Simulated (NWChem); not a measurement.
# 2,6-lutidine (C7H9N); SMILES Cc1nc(ccc1)C

All runs: NWChem. Coordinates come from a PBE0/def2-SVP optimisation. No frequency run checked for a minimum. Level: M05-2X/def2-SVP with SMD (1 M gas to 1 M solution), gas-phase geometry.

```json
[
 {"solvent": "water", "dielectric constant": "78.4", "solvation free energy (kcal/mol)": "-3.3", "cavity-dispersion-structure term (kcal/mol)": "2.3", "dipole in solution (D)": "2.43"},
 {"solvent": "ethylene glycol", "dielectric constant": "40.2", "solvation free energy (kcal/mol)": "-3.2", "cavity-dispersion-structure term (kcal/mol)": "2.3", "dipole in solution (D)": "2.41"},
 {"solvent": "chlorobenzene", "dielectric constant": "5.70", "solvation free energy (kcal/mol)": "-7.6", "cavity-dispersion-structure term (kcal/mol)": "-3.0", "dipole in solution (D)": "2.24"},
 {"solvent": "1,4-dioxane", "dielectric constant": "2.21", "solvation free energy (kcal/mol)": "-3.8", "cavity-dispersion-structure term (kcal/mol)": "-0.9", "dipole in solution (D)": "1.97"},
 {"solvent": "diethyl ether", "dielectric constant": "4.24", "solvation free energy (kcal/mol)": "-6.8", "cavity-dispersion-structure term (kcal/mol)": "-2.6", "dipole in solution (D)": "2.18"},
 {"solvent": "dichloromethane", "dielectric constant": "8.93", "solvation free energy (kcal/mol)": "-7.9", "cavity-dispersion-structure term (kcal/mol)": "-2.9", "dipole in solution (D)": "2.31"},
 {"solvent": "toluene", "dielectric constant": "2.37", "solvation free energy (kcal/mol)": "-6.3", "cavity-dispersion-structure term (kcal/mol)": "-3.2", "dipole in solution (D)": "2.00"}
]
```
